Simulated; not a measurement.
# Am³⁸⁺ in [Kr] 4d10 4f10.5 5f0.5: an all-electron calculation

An exercise on one series of results from a longer session: the logs are not shown, and one member is left open.

Method: scalar-relativistic Kohn-Sham, PBE, spin-unpolarised, spherical densities, point nucleus. Code: a radial shooting solver on a logarithmic mesh, Libxc functionals.

## The system

```
element       : americium (Z = 95)
charge        : +38
electrons     : 57
configuration : [Kr] 4d10 4f10.5 5f0.5
```

Set-up of the first run:

The run's settings:

```text
Z 95
configuration [Kr] 4d10 4f10.5 5f0.5 5s0 5p0
relativity scalar-relativistic
functional pbe,pbe
spin unpolarised
nucleus point
c 137.035999084
```

Steps of the session up to this table: Self-consistent calculation.

One of the session's tables, all rows but one given; the rest of the session is left out.

It belongs to the step «Orbitals and density». Radial moments (bohr):

```
level      <r>  outermost maximum (interpolated)  90 % within  nodes
   1s  0.01298                           0.00764       0.0241      0
   2s  0.05450                            0.0459       0.0853      1
   2p  0.05129                            0.0396       0.0840      0
   3s   0.1404                             0.130        0.206      2
   3p        ?                                 ?            ?      ?
   3d   0.1323                             0.109        0.204      0
   4s   0.2974                             0.286        0.424      3
   4p   0.3188                             0.306        0.458      2
   4d   0.3249                             0.306        0.476      1
   4f   0.3081                             0.259        0.466      0
   5s   0.5514                             0.551        0.767      4
   5p   0.5930                             0.596        0.827      3
   5f   0.6439                             0.643        0.924      1
```

Q: Estimate the row for 3p from the others.

**Answer.** <r>: 0.1454; outermost maximum (interpolated): 0.134; 90 % within: 0.217; nodes: 1. In the column «<r>» it lies between 3s (0.1404) and 4s (0.2974).

Timing: the run behind this took 0.18 s of wall time on one thread (processor not recorded).
